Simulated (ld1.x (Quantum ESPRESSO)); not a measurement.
# Hg: generating and testing an ultrasoft potential

Do these settings give a usable potential? It is generated, then checked for transferability, scattering, ghosts and hardness.

Method: ld1.x (Quantum ESPRESSO) 7.5, PBE, scalar-relativistic.

## 1. The design

The settings as typed:

```json
{
 "element": "mercury (Hg, Z = 80)",
 "type": "ultrasoft",
 "frozen core": "[Kr] 4d10 4f14 5s2",
 "valence charge": "18",
 "reference configuration": "5p6 5d10 6s2 6p0",
 "partial waves": "6s (bound): rcut 1.70, rcutus 2.15 bohr; 6s channel at 4.1 Ry: rcut 1.70, rcutus 2.15 bohr; 5p (bound): rcut 1.45, rcutus 1.90 bohr; 6p (bound, empty): rcut 1.45, rcutus 1.90 bohr; 5d (bound): rcut 1.80, rcutus 2.05 bohr; 5d channel at 4.45 Ry: rcut 1.80, rcutus 2.05 bohr",
 "local potential": "all-electron potential smoothed inside 1.90 bohr (lloc = -2)",
 "core correction": "Bessel-smoothed model core inside 1.00 bohr",
 "augmentation charge": "built from norm-conserving waves at rcut, not smoothed further"
}
```

## 2. The generation run

File Hg.in:

```
 &input
   title='Hg', zed=80., rel=1, dft='PBE', iswitch=3,
   config='[Xe] 4f14 5d10 6s2 6p0',
   nld=3, rlderiv=2.35, eminld=-7.0, emaxld=5.0, deld=0.02
 /
 &inputp
   pseudotype=3, tm=.true., lloc=-2, rcloc=1.90,
   nlcc=.true., new_core_ps=.true., rcore=1.00,
   file_pseudopw='Hg.UPF', file_wfcaegen='ae.wfc', file_wfcncgen='nc.wfc', file_beta='beta', file_chi='chi', file_wfcusgen='us.wfc'
 /
6
6S  1  0   2.00   0.00  1.70  2.15  0.0
6S  1  0   0.00   4.10  1.70  2.15  0.0
5P  2  1   6.00   0.00  1.45  1.90  0.0
6P  3  1   0.00   0.00  1.45  1.90  0.0
5D  3  2  10.00   0.00  1.80  2.05  0.0
5D  3  2   0.00   4.45  1.80  2.05  0.0
 &test
   configts(1)='5p6 5d10 6s2 6p0'
 /
```

Command:

```
$ ld1.x < Hg.in > Hg.out
```

The output, Hg.out (without the banner and most projector matrices):

```text
     Program LD1 v.7.5
     --------------------------- All-electron run ----------------------------

     Hg
     scalar relativistic calculation

     atomic number is 80.00
     dft =PBE   lsd =0 sic =0 latt =0  beta=0.20 tr2=1.0E-14
     Exchange-correlation= PBE
                           (   1   4   3   4   0   0   0)
     mesh =1279 r(mesh) =  98.78773 a.u. xmin = -7.00 dx = 0.01250
     1 Ry =  13.60569312 eV, c = 137.03599908

     n l     nl                  e(Ry)          e(Ha)          e(eV)
     1 0     1S 1( 2.00)     -6114.2189     -3057.1094    -83188.1858
     2 0     2S 1( 2.00)     -1083.6157      -541.8078    -14743.3425
     2 1     2P 1( 6.00)      -934.2430      -467.1215    -12711.0234
     3 0     3S 1( 2.00)      -257.1447      -128.5723     -3498.6314
     3 1     3P 1( 6.00)      -213.9981      -106.9990     -2911.5919
     4 0     4S 1( 2.00)       -56.5392       -28.2696      -769.2548
     4 1     4P 1( 6.00)       -42.3970       -21.1985      -576.8407
     3 2     3D 1(10.00)      -168.6586       -84.3293     -2294.7168
     5 0     5S 1( 2.00)        -8.6862        -4.3431      -118.1816
     5 1     5P 1( 6.00)        -4.8888        -2.4444       -66.5152
     4 2     4D 1(10.00)       -25.6322       -12.8161      -348.7442
     4 3     4F 1(14.00)        -7.0476        -3.5238       -95.8877
     5 2     5D 1(10.00)        -0.7247        -0.3624        -9.8601
     6 0     6S 1( 2.00)        -0.5010        -0.2505        -6.8165
     6 1     6P 1( 0.00)        -0.0769        -0.0384        -1.0459

     final scf error:  8.0E-15 reached in  36 iterations

     Etot =  -39245.432733 Ry,  -19622.716367 Ha, -533961.314250 eV

     Ekin =   44069.436886 Ry,   22034.718443 Ha,  599595.234369 eV
     Encl =  -97785.010459 Ry,  -48892.505229 Ha,-1330432.844334 eV
     Eh   =   15210.777881 Ry,    7605.388940 Ha,  206953.176010 eV
     Exc  =    -740.637041 Ry,    -370.318520 Ha,  -10076.880295 eV

     normalization and overlap integrals

     s(1S/1S) =  1.000000  <r> =   0.0166  <r2> =    0.0004  r(max) =   0.0102
     s(2S/2S) =  1.000000  <r> =   0.0699  <r2> =    0.0058  r(max) =   0.0589
     s(2P/2P) =  1.000000  <r> =   0.0633  <r2> =    0.0049  r(max) =   0.0488
     s(3S/3S) =  1.000000  <r> =   0.1806  <r2> =    0.0373  r(max) =   0.1662
     s(3P/3P) =  1.000000  <r> =   0.1821  <r2> =    0.0385  r(max) =   0.1662
     s(4S/4S) =  1.000000  <r> =   0.3992  <r2> =    0.1798  r(max) =   0.3746
     s(4P/4P) =  1.000000  <r> =   0.4254  <r2> =    0.2057  r(max) =   0.3938
     s(3D/3D) =  1.000000  <r> =   0.1650  <r2> =    0.0319  r(max) =   0.1361
     s(5S/5S) =  1.000000  <r> =   0.9014  <r2> =    0.9114  r(max) =   0.8232
     s(5P/5P) =  1.000000  <r> =   1.0396  <r2> =    1.2223  r(max) =   0.9328
     s(4D/4D) =  1.000000  <r> =   0.4489  <r2> =    0.2327  r(max) =   0.4037
     s(4F/4F) =  1.000000  <r> =   0.4825  <r2> =    0.2810  r(max) =   0.3653
     s(5D/5D) =  1.000000  <r> =   1.4992  <r2> =    2.6878  r(max) =   1.1682
     s(6S/6S) =  1.000000  <r> =   2.6974  <r2> =    8.3850  r(max) =   2.2100
     s(6P/6P) =  1.000000  <r> =   4.5917  <r2> =   25.5296  r(max) =   3.3383

     ------------------------ End of All-electron run ------------------------

     --------------------- Generating US pseudopotential ---------------------

      Generating local potential from pseudized AE potential:
      Matching radius rcloc =   1.9000
      Enforcing V''(0)=0 (lloc=-2)

      Local pseudo, rcloc= 1.902 Estimated cut-off energy=     9.10 Ry

      Computing core charge for nlcc:

       r > 1.01 : true rho core
      Core charge pseudized with two Bessel functions
      Integrated core pseudo-charge :  13.01

      Wfc   6S  rcut= 1.721  Using Troullier-Martins method
      Wfc-us  6S rcutus= 2.155  Estimated cut-off energy=     9.48 Ry

      Wfc   6S  rcut= 1.721  Using Troullier-Martins method
      Wfc-us  6S rcutus= 2.155  Estimated cut-off energy=    18.15 Ry

      Wfc   5P  rcut= 1.445  Using Troullier-Martins method
      Wfc-us  5P rcutus= 1.902  Estimated cut-off energy=    24.44 Ry

      Wfc   6P  rcut= 1.445  Using Troullier-Martins method
      Wfc-us  6P rcutus= 1.902  Estimated cut-off energy=    45.49 Ry

      Wfc   5D  rcut= 1.809  Using Troullier-Martins method
      Wfc-us  5D rcutus= 2.050  Estimated cut-off energy=    28.09 Ry

      Wfc   5D  rcut= 1.809  Using Troullier-Martins method
      Wfc-us  5D rcutus= 2.050  Estimated cut-off energy=    25.53 Ry

     ------------------- End of pseudopotential generation -------------------

     [... the all-electron block is printed once more ...]


     Computing logarithmic derivative in   2.33788
     Computing logarithmic derivative in   2.33788
     Computing the partial wave expansion
     R is outside the sphere for l=    0 j= 0.00
     R is outside the sphere for l=    0 j= 0.00
     R is outside the sphere for l=    1 j= 0.00
     R is outside the sphere for l=    1 j= 0.00
     R is outside the sphere for l=    2 j= 0.00
     R is outside the sphere for l=    2 j= 0.00

     ---------------------- Testing the pseudopotential ----------------------

     Hg
     scalar relativistic calculation

     atomic number is 80.00   valence charge is 18.00
     dft =PBE   lsd =0 sic =0 latt =0  beta=0.20 tr2=1.0E-14
     mesh =1279 r(mesh) =  98.78773 xmin = -7.00 dx = 0.01250

     n l     nl             e AE (Ry)        e PS (Ry)    De AE-PS (Ry)
     2 1     5P   1( 6.00)       -4.88878       -4.88878       -0.00000
     3 2     5D   1(10.00)       -0.72470       -0.72470        0.00000
     1 0     6S   1( 2.00)       -0.50100       -0.50100        0.00000
     3 1     6P   1( 0.00)       -0.07687       -0.03684       -0.04004  !

     eps = 3.3E-15  iter =  3

     Etot =  -39245.432733 Ry,  -19622.716367 Ha, -533961.314250 eV
     Etotps =  -269.090154 Ry,    -134.545077 Ha,   -3661.158061 eV

     Ekin =      49.551782 Ry,      24.775891 Ha,     674.186342 eV
     Encl =    -442.582296 Ry,    -221.291148 Ha,   -6021.638897 eV
     Ehrt =     203.178108 Ry,     101.589054 Ha,    2764.378980 eV
     Ecxc =     -62.733897 Ry,     -31.366949 Ha,    -853.538155 eV
     (Ecc =     -33.498724 Ry,     -16.749362 Ha,    -455.773362 eV)
     Epseu=     -16.503851 Ry,      -8.251926 Ha,    -224.546332 eV

     ---------------------- End of pseudopotential test ----------------------
```

Wall time 2.5 s (1 thread of Neoverse-V1, shared host). (Generation and the later configuration tests together.)

Partial waves on a coarse radial grid (AE all-electron, PS pseudo):

```
r (bohr)    5d AE   5d PS    5p AE   5p PS
   0.108   0.2946  0.0016   0.3570  0.0230
   0.215  -0.1263  0.0119  -0.0698  0.0885
   0.322  -0.4319  0.0385  -0.6200  0.1892
   0.430  -0.3283  0.0863  -0.3820  0.3152
   0.538  -0.0279  0.1564   0.1761  0.4516
   0.645   0.2882  0.2452   0.6720  0.5827
   0.752   0.5464  0.3474   0.9902  0.6962
   0.860   0.7289  0.4557   1.1359  0.7821
   0.968   0.8390  0.5595   1.1514  0.8320
   1.075   0.8911  0.6487   1.0860  0.8434
   1.182   0.9020  0.7171   0.9784  0.8187
   1.290   0.8845  0.7602   0.8531  0.7630
   1.398   0.8486  0.7759   0.7273  0.6850
   1.505   0.8026  0.7667   0.6111  0.5956
   1.612   0.7511  0.7374   0.5074  0.5037
   1.720   0.6971  0.6939   0.4167  0.4165
   1.828   0.6433  0.6433   0.3399  0.3399
   1.935   0.5917  0.5919   0.2763  0.2763
   2.042   0.5426  0.5426   0.2236  0.2236
   2.150   0.4961  0.4961   0.1799  0.1799
   2.258   0.4527  0.4527   0.1444  0.1444
   2.365   0.4130  0.4130   0.1159  0.1159
   2.472   0.3763  0.3763   0.0928  0.0928
   2.580   0.3424  0.3424   0.0740  0.0740
   2.688   0.3113  0.3113   0.0590  0.0590
   2.795   0.2832  0.2832   0.0470  0.0470
```

(Continued in part 2 of 2.)
